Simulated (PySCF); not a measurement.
# From one method to the next for WCl⁻ (quintet), part 2 of 2

PySCF 2.14.0; each run moves one setting of the base script, with the edits that it forces. The steps go on from the part before.

### 5 UHF

Edit 3 changes SCF type: ROHF → UHF.

File input.py:

```python
from pyscf import gto, scf, mp

mol = gto.M(
    atom='W 0 0 0; Cl 0 0 2.355',
    basis='jorge-dzp',
    charge=-1,
    spin=4,
    verbose=4,
)
mf = scf.UHF(mol)
mf.kernel()
mp.MP2(mf, frozen=28).kernel()
mf.dip_moment()
print('orbital energies (hartree):', [e[max(0, n-3):n+3].round(4) for e, n in zip(mf.mo_energy, mol.nelec)])
```

On the command line:

```bash
python input.py
```

The log of the run:

```text
[... 20 set-up lines left out, the same as in an earlier log ...]
******** <class 'pyscf.scf.uhf.UHF'> ********
method = UHF
[... 12 set-up lines left out, the same as in an earlier log ...]
number electrons alpha = 48  beta = 44
[... 1 set-up line left out, the same as in an earlier log ...]
init E= -15196.2608912056
[... the frontier-level lines of each cycle are left out ...]

cycle= 1 E= -15736.1518495695  delta_E= -540  |g|= 1.31  |ddm|= 2.99
cycle= 2 E= -15736.2403781224  delta_E= -0.0885  |g|= 0.203  |ddm|= 0.843
cycle= 3 E= -15736.269956316  delta_E= -0.0296  |g|= 0.0768  |ddm|= 0.401
cycle= 4 E= -15736.2820949918  delta_E= -0.0121  |g|= 0.0462  |ddm|= 0.239
cycle= 5 E= -15736.2927653216  delta_E= -0.0107  |g|= 0.0198  |ddm|= 0.376
cycle= 6 E= -15736.2948640824  delta_E= -0.0021  |g|= 0.0106  |ddm|= 0.156
cycle= 7 E= -15736.2954280679  delta_E= -0.000564  |g|= 0.00329  |ddm|= 0.103
cycle= 8 E= -15736.2954774776  delta_E= -4.94e-05  |g|= 0.00184  |ddm|= 0.0272
cycle= 9 E= -15736.2954922158  delta_E= -1.47e-05  |g|= 0.00105  |ddm|= 0.0132
cycle= 10 E= -15736.295501601  delta_E= -9.39e-06  |g|= 0.000398  |ddm|= 0.016
cycle= 11 E= -15736.2955027111  delta_E= -1.11e-06  |g|= 0.000215  |ddm|= 0.00481
cycle= 12 E= -15736.2955028122  delta_E= -1.01e-07  |g|= 6.61e-05  |ddm|= 0.00164
cycle= 13 E= -15736.2955028253  delta_E= -1.31e-08  |g|= 1.49e-05  |ddm|= 0.000506
cycle= 14 E= -15736.2955028258  delta_E= -4.71e-10  |g|= 4.22e-06  |ddm|= 6.94e-05
Extra cycle  E= -15736.2955028258  delta_E= -1.64e-11  |g|= 2.14e-06  |ddm|= 1.82e-05
converged SCF energy = -15736.2955028258  <S^2> = 6.0078043  2S+1 = 5.0031207

******** <class 'pyscf.mp.ump2.UMP2'> ********
nocc = (np.int64(20), np.int64(16)), nmo = (56, 56)
frozen orbitals 28
E(UMP2) = -15736.7202176913  E_corr = -0.424714865465835
E(SCS-UMP2) = -15736.6805192841  E_corr = -0.385016458279951
E_corr(same-spin) = -0.143816977245059
E_corr(oppo-spin) = -0.280897888220776

WARN: System has nonzero charge -1; the dipole moment is origin-dependent.
Location of origin: [0. 0. 0.]

Dipole moment(X, Y, Z, Debye): -0.00000, -0.00000, -2.91201
orbital energies (hartree): [array([-0.0512, -0.0335, -0.022 ,  0.2576,  0.2576,  0.2607]), array([-0.2493, -0.2493,  0.0376,  0.2008,  0.3093,  0.3093])]
```

Wall time 5.7 s (1 thread, shared host).

Outcome: E(SCF) = -15736.295503 Eh (-0.1641 eV from the base), 14 cycles, E(MP2) − E(SCF) = -0.42471 Eh, ⟨S²⟩ = 6.008.

### 6 Hf,lyp (ROKS)

Edit 4 changes functional: none (Hartree–Fock) → hf,lyp; SCF type: ROHF → ROKS; step after the SCF: mp2 → analyze.

File input.py:

```python
from pyscf import gto, dft

mol = gto.M(
    atom='W 0 0 0; Cl 0 0 2.355',
    basis='jorge-dzp',
    charge=-1,
    spin=4,
    verbose=4,
)
mf = dft.ROKS(mol, xc='hf,lyp')
mf.kernel()
mf.analyze()
print('orbital energies (hartree):', mf.mo_energy[..., max(0, mol.nelec[1]-3):mol.nelec[0]+3].round(4))
```

On the command line:

```bash
python input.py
```

The log of the run:

```text
[... 37 set-up lines left out, the same as in an earlier log ...]
XC functionals = hf,lyp
    C. Lee, W. Yang, and R. G. Parr.,  Phys. Rev. B 37, 785 (1988)
    B. Miehlich, A. Savin, H. Stoll, and H. Preuss.,  Chem. Phys. Lett. 157, 200 (1989)
[... 11 set-up lines left out, the same as in an earlier log ...]
init E= -15200.9396462177
  HOMO = -0.117165709498545  LUMO = -0.0548272137975951  gap/eV = 1.69632
cycle= 1 E= -15740.8265183225  delta_E= -540  |g|= 1.85  |ddm|= 2.91

WARN: HOMO 0.31313777463283 >= LUMO 0.256950078117451

cycle= 2 E= -15740.7652260811  delta_E= 0.0613  |g|= 0.716  |ddm|= 2.38
  HOMO = 0.00893914117170193  LUMO = 0.132103928173002  gap/eV = 3.35148
cycle= 3 E= -15740.9110875953  delta_E= -0.146  |g|= 0.475  |ddm|= 2.04
  HOMO = 0.142248407912922  LUMO = 0.233895236298202  gap/eV = 2.49384
cycle= 4 E= -15740.9607579934  delta_E= -0.0497  |g|= 0.0738  |ddm|= 0.434
  HOMO = 0.168895814787009  LUMO = 0.251573852966013  gap/eV = 2.24978
cycle= 5 E= -15740.9658464667  delta_E= -0.00509  |g|= 0.0502  |ddm|= 0.187
  HOMO = 0.184649330285155  LUMO = 0.258911785287756  gap/eV = 2.02078
cycle= 6 E= -15740.968279502  delta_E= -0.00243  |g|= 0.0231  |ddm|= 0.147
  HOMO = 0.18800043759249  LUMO = 0.259499717764944  gap/eV = 1.94559
cycle= 7 E= -15740.9692726904  delta_E= -0.000993  |g|= 0.00694  |ddm|= 0.132
  HOMO = 0.190190554518336  LUMO = 0.259619317471184  gap/eV = 1.88925
cycle= 8 E= -15740.96941149  delta_E= -0.000139  |g|= 0.00187  |ddm|= 0.0587
  HOMO = 0.189924027017092  LUMO = 0.259116481062217  gap/eV = 1.88282
cycle= 9 E= -15740.969420808  delta_E= -9.32e-06  |g|= 0.000934  |ddm|= 0.0123
  HOMO = 0.189789283540128  LUMO = 0.258948959722548  gap/eV = 1.88193
cycle= 10 E= -15740.9694225643  delta_E= -1.76e-06  |g|= 0.000203  |ddm|= 0.00623
  HOMO = 0.189709714315709  LUMO = 0.258901455702577  gap/eV = 1.88280
cycle= 11 E= -15740.9694226452  delta_E= -8.1e-08  |g|= 0.000142  |ddm|= 0.00131
  HOMO = 0.189676220841437  LUMO = 0.258890771750167  gap/eV = 1.88342
cycle= 12 E= -15740.9694226549  delta_E= -9.68e-09  |g|= 1.21e-05  |ddm|= 0.000608
  HOMO = 0.189679254106613  LUMO = 0.258891796043678  gap/eV = 1.88337
cycle= 13 E= -15740.9694226551  delta_E= -2.07e-10  |g|= 6.09e-06  |ddm|= 9.55e-05
  HOMO = 0.189676624668043  LUMO = 0.258890722066402  gap/eV = 1.88341
Extra cycle  E= -15740.969422655  delta_E= 4.73e-11  |g|= 3.18e-06  |ddm|= 2.32e-05
converged SCF energy = -15740.969422655
**** SCF Summaries ****
Total Energy =                      -15740.969422655049129
Nuclear Repulsion Energy =             282.677253221808996
One-electron Energy =               -22303.765424102974066
Two-electron Energy =                 6280.118748226114803
Two-electron Coulomb Energy =         6614.910768669943536
DFT Exchange-Correlation Energy =     -334.792020443828505
HOMO-LUMO gap [eV] =                     1.883411522332607
**** MO energy ****
                Roothaan           | alpha              | beta
MO #1   energy= -2364.02323391455  | -2364.02353845128  | -2364.02292937782  occ= 2
MO #2   energy= -394.688095447616  | -394.690157698442  | -394.686033196787  occ= 2
MO #3   energy= -378.016958556443  | -378.018827890673  | -378.015089222217  occ= 2
MO #4   energy= -378.015328941687  | -378.017216311955  | -378.013441571406  occ= 2
MO #5   energy= -378.015328941676  | -378.017216311955  | -378.013441571406  occ= 2
MO #6   energy= -104.614292438822  | -104.614527868693  | -104.614057008952  occ= 2
MO #7   energy= -92.5748663761033  | -92.576395694576   | -92.5733370576283  occ= 2
MO #8   energy= -84.6153005487136  | -84.6167628326157  | -84.6138382648245  occ= 2
MO #9   energy= -84.6067944667392  | -84.6081500311364  | -84.6054389023364  occ= 2
MO #10  energy= -84.6067944667339  | -84.6081500311356  | -84.6054389023358  occ= 2
MO #11  energy= -70.467807634882   | -70.4686587951914  | -70.4669564745637  occ= 2
MO #12  energy= -70.4674121383387  | -70.4704803148609  | -70.4643439618184  occ= 2
MO #13  energy= -70.4674121383367  | -70.4704803148604  | -70.4643439618182  occ= 2
MO #14  energy= -70.4642138816992  | -70.4649813371265  | -70.4634464262746  occ= 2
MO #15  energy= -70.4632641301804  | -70.4664040624982  | -70.4601241978756  occ= 2
MO #16  energy= -19.5679456591764  | -19.573694957078   | -19.5621963612758  occ= 2
MO #17  energy= -16.2608098993104  | -16.2671900912706  | -16.2544297073362  occ= 2
MO #18  energy= -16.2399499738025  | -16.2461162659298  | -16.2337836816827  occ= 2
MO #19  energy= -16.2399499737991  | -16.2461162659288  | -16.2337836816828  occ= 2
MO #20  energy= -10.3477617138867  | -10.3480132340643  | -10.3475101937133  occ= 2
MO #21  energy= -9.47724933330436  | -9.48013653567332  | -9.47436213093187  occ= 2
MO #22  energy= -9.47430975289124  | -9.4848161919124   | -9.46380331386343  occ= 2
MO #23  energy= -9.47430975288849  | -9.48481619191328  | -9.46380331386354  occ= 2
MO #24  energy= -9.461723383733    | -9.46437298792389  | -9.45907377953902  occ= 2
MO #25  energy= -9.4593329271334   | -9.47012528369376  | -9.44854057055311  occ= 2
MO #26  energy= -7.81627230455887  | -7.81652255830688  | -7.81602205080007  occ= 2
MO #27  energy= -7.81518872677914  | -7.81560963704102  | -7.81476781650771  occ= 2
MO #28  energy= -7.81518872677814  | -7.81560963704107  | -7.81476781650777  occ= 2
MO #29  energy= -2.65833828819455  | -2.7137475891169   | -2.60292898381866  occ= 2
MO #30  energy= -2.12360024259759  | -2.12833081964068  | -2.11886966551563  occ= 2
MO #31  energy= -2.12036654701473  | -2.1270241282      | -2.1137089657875   occ= 2
MO #32  energy= -2.12036654701076  | -2.12702412819944  | -2.11370896578729  occ= 2
MO #33  energy= -2.11210750772221  | -2.12225675158329  | -2.10195826385701  occ= 2
MO #34  energy= -2.11029703323097  | -2.11748107084685  | -2.10311299560985  occ= 2
MO #35  energy= -2.09896560995505  | -2.10468039307058  | -2.09325082684416  occ= 2
MO #36  energy= -2.09896560995354  | -2.1046803930707   | -2.0932508268441   occ= 2
MO #37  energy= -1.60306592538565  | -1.67563757806579  | -1.5304942662414   occ= 2
MO #38  energy= -1.58205899701655  | -1.65673798315663  | -1.50738000968838  occ= 2
MO #39  energy= -1.58205899701482  | -1.65673798315606  | -1.50738000968756  occ= 2
MO #40  energy= -0.868720198093488 | -0.87135763337498  | -0.866082762509081 occ= 2
MO #41  energy= -0.309027851108592 | -0.31292512053931  | -0.305130573284    occ= 2
MO #42  energy= -0.276993644755324 | -0.281062475661077 | -0.272924850832507 occ= 2
MO #43  energy= -0.276993644744377 | -0.281062475661645 | -0.272924850833122 occ= 2
MO #44  energy= -0.0174172301222297 | -0.0408379433934181 | 0.00600348313468049 occ= 2
MO #45  energy= 0.0713004260195165 | -0.0361877034388984 | 0.178789030236746  occ= 1
MO #46  energy= 0.158192464755328  | -0.0821225742083771 | 0.398507680663188  occ= 1
MO #47  energy= 0.15819246475753   | -0.0821225742064827 | 0.398507680664068  occ= 1
MO #48  energy= 0.189676624668043  | -0.0623701967639269 | 0.441723595512754  occ= 1
MO #49  energy= 0.258890722066402  | 0.251093098277222  | 0.26668831456377   occ= 0
MO #50  energy= 0.262223790902164  | 0.248762267456954  | 0.275685194315748  occ= 0
MO #51  energy= 0.262223790905107  | 0.248762267461904  | 0.275685194315436  occ= 0
MO #52  energy= 0.35976828037614   | 0.341506108326505  | 0.378030104687332  occ= 0
MO #53  energy= 0.440675039285271  | 0.430864808054547  | 0.450485209679117  occ= 0
MO #54  energy= 0.734630241728655  | 0.73148629569192   | 0.737774188573616  occ= 0
MO #55  energy= 0.759590474372439  | 0.759094068411342  | 0.760086877890769  occ= 0
MO #56  energy= 0.759590474381851  | 0.759094068412299  | 0.760086877892044  occ= 0
MO #57  energy= 1.0687177459419    | 1.06373682890442   | 1.07369864528219   occ= 0
MO #58  energy= 1.11667353390393   | 1.10559722145887   | 1.12774985165217   occ= 0
MO #59  energy= 1.11667353390949   | 1.10559722145785   | 1.12774985165095   occ= 0
MO #60  energy= 1.16450126005281   | 1.16304551041434   | 1.16595700969135   occ= 0
MO #61  energy= 1.16476185826143   | 1.16283752978709   | 1.16668618560371   occ= 0
MO #62  energy= 1.24258342799041   | 1.23799118595998   | 1.24717565912706   occ= 0
MO #63  energy= 1.39508116059801   | 1.37332318644125   | 1.41683911370903   occ= 0
MO #64  energy= 1.3950811606031    | 1.3733231864503    | 1.41683911371147   occ= 0
MO #65  energy= 1.57755463435994   | 1.5671149556568    | 1.58799431306981   occ= 0
MO #66  energy= 1.58364546351824   | 1.54809458989334   | 1.61919618502836   occ= 0
MO #67  energy= 1.59786249150267   | 1.58923237944643   | 1.60649259499346   occ= 0
MO #68  energy= 1.62628485412806   | 1.59087458130764   | 1.66169510512253   occ= 0
MO #69  energy= 1.62628485413454   | 1.59087458131388   | 1.6616951051328    occ= 0
MO #70  energy= 1.69170933214998   | 1.66122265079803   | 1.72219599638523   occ= 0
MO #71  energy= 1.72780784540652   | 1.67937495829373   | 1.77624073252947   occ= 0
MO #72  energy= 1.73142360610573   | 1.66417351078994   | 1.79867370522046   occ= 0
MO #73  energy= 1.738285359241     | 1.70025195613245   | 1.77631876206589   occ= 0
MO #74  energy= 1.73828535924825   | 1.70025195613176   | 1.77631876206937   occ= 0
MO #75  energy= 1.80925357391307   | 1.77784719395502   | 1.84065997305173   occ= 0
MO #76  energy= 1.80925357391534   | 1.77784719395534   | 1.84065997305133   occ= 0
MO #77  energy= 2.11607732016667   | 2.11101419646492   | 2.12114044375628   occ= 0
MO #78  energy= 3.11306967141874   | 3.11246595312981   | 3.1136733897056    occ= 0
MO #79  energy= 3.11306967142341   | 3.11246595313025   | 3.1136733897061    occ= 0
MO #80  energy= 3.30460356704832   | 3.30375232287976   | 3.30545481124985   occ= 0
MO #81  energy= 9.9983915606017    | 9.99810684822892   | 9.99867627297823   occ= 0
MO #82  energy= 123.672990887027   | 123.672834008953   | 123.673147765092   occ= 0
MO #83  energy= 892.842359044612   | 892.842306932502   | 892.842411156709   occ= 0
MO #84  energy= 5087.57138953516   | 5087.57084692156   | 5087.57193214876   occ= 0
 ** Mulliken pop on meta-lowdin orthogonal AOs  **
 ** Mulliken pop  **
pop of  0 W 1s            1.96874
pop of  0 W 2s            1.96895
pop of  0 W 3s            1.98385
pop of  0 W 4s            1.99181
pop of  0 W 5s            1.98946
pop of  0 W 6s            0.85674
pop of  0 W 7s            0.10392
pop of  0 W 8s            0.08152
pop of  0 W 2px           1.99996
pop of  0 W 2py           1.99996
pop of  0 W 2pz           1.99996
pop of  0 W 3px           1.99981
pop of  0 W 3py           1.99981
pop of  0 W 3pz           1.99979
pop of  0 W 4px           1.99912
pop of  0 W 4py           1.99912
pop of  0 W 4pz           1.99906
pop of  0 W 5px           1.99378
pop of  0 W 5py           1.99378
pop of  0 W 5pz           1.99590
pop of  0 W 6px           0.05325
pop of  0 W 6py           0.05325
pop of  0 W 6pz           0.08864
pop of  0 W 7px           0.00958
pop of  0 W 7py           0.00958
pop of  0 W 7pz           0.01820
pop of  0 W 3dxy          2.00000
pop of  0 W 3dyz          2.00000
pop of  0 W 3dz^2         2.00000
pop of  0 W 3dxz          2.00000
pop of  0 W 3dx2-y2       2.00000
pop of  0 W 4dxy          1.99960
pop of  0 W 4dyz          1.99943
pop of  0 W 4dz^2         1.99922
pop of  0 W 4dxz          1.99943
pop of  0 W 4dx2-y2       1.99947
pop of  0 W 5dxy          1.99895
pop of  0 W 5dyz          0.96870
pop of  0 W 5dz^2         0.15617
pop of  0 W 5dxz          0.96870
pop of  0 W 5dx2-y2       0.99987
pop of  0 W 6dxy          0.00116
pop of  0 W 6dyz          0.00072
pop of  0 W 6dz^2         0.00283
pop of  0 W 6dxz          0.00072
pop of  0 W 6dx2-y2       0.00054
pop of  0 W 4f-3          1.99771
pop of  0 W 4f-2          1.99777
pop of  0 W 4f-1          1.99761
pop of  0 W 4f+0          1.99757
pop of  0 W 4f+1          1.99761
pop of  0 W 4f+2          1.99765
pop of  0 W 4f+3          1.99771
pop of  0 W 5f-3          0.00236
pop of  0 W 5f-2          0.00223
pop of  0 W 5f-1          0.00288
pop of  0 W 5f+0          0.00394
pop of  0 W 5f+1          0.00288
pop of  0 W 5f+2          0.00235
pop of  0 W 5f+3          0.00236
pop of  1 Cl 1s           1.99991
pop of  1 Cl 2s           1.99991
pop of  1 Cl 3s           1.94308
pop of  1 Cl 4s           0.00827
pop of  1 Cl 5s           0.00057
pop of  1 Cl 6s           0.00108
pop of  1 Cl 7s           0.00015
pop of  1 Cl 2px          2.00000
pop of  1 Cl 2py          2.00000
pop of  1 Cl 2pz          1.99999
pop of  1 Cl 3px          1.96981
pop of  1 Cl 3py          1.96981
pop of  1 Cl 3pz          1.83018
pop of  1 Cl 4px          0.00379
pop of  1 Cl 4py          0.00379
pop of  1 Cl 4pz          0.00652
pop of  1 Cl 5px          0.00016
pop of  1 Cl 5py          0.00016
pop of  1 Cl 5pz          0.00047
pop of  1 Cl 3dxy         0.00029
pop of  1 Cl 3dyz         0.00133
pop of  1 Cl 3dz^2        0.00359
pop of  1 Cl 3dxz         0.00133
pop of  1 Cl 3dx2-y2      0.00011
 ** Mulliken atomic charges  **
charge of    0W =     -0.25568
charge of    1Cl =     -0.74432

WARN: System has nonzero charge -1; the dipole moment is origin-dependent.
Location of origin: [0. 0. 0.]

Dipole moment(X, Y, Z, Debye): -0.00000, -0.00000, -3.39099
orbital energies (hartree): [-0.277  -0.277  -0.0174  0.0713  0.1582  0.1582  0.1897  0.2589  0.2622
  0.2622]
```

Run time: 16 s. Hardware: 1 thread, shared host.

This run: E(SCF) = -15740.969423 Eh, 13 cycles.

### 7 Side by side

What follows sums up all 2 parts.

| run | E(SCF) (hartree) | from base (eV) | cycles | gap, α spin (eV) | after the SCF |
| --- | --- | --- | --- | --- | --- |
| base | -15736.289470 | 0 | 12 | n/a | MP2 correlation -11.661 eV, core frozen |
| frozen orbitals 29 | -15736.289470 | 0.0000 | 12 | n/a | MP2 correlation -11.105 eV, core frozen |
| b3pw91 (ROKS) | -15741.597383 | not comparable | 12 | n/a | n/a |
| UHF | -15736.295503 | -0.1641 | 14 | 7.61 | MP2 correlation -11.557 eV, core frozen |
| hf,lyp (ROKS) | -15740.969423 | not comparable | 13 | n/a | n/a |

Wall time on 1 thread, shared host, start-up included: base 5.5 s; frozen orbitals 29 5.5 s; b3pw91 (ROKS) 15 s; UHF 5.7 s; hf,lyp (ROKS) 16 s.

What this shows: Total energies of different functionals can't be compared with each other; differences within one functional can.
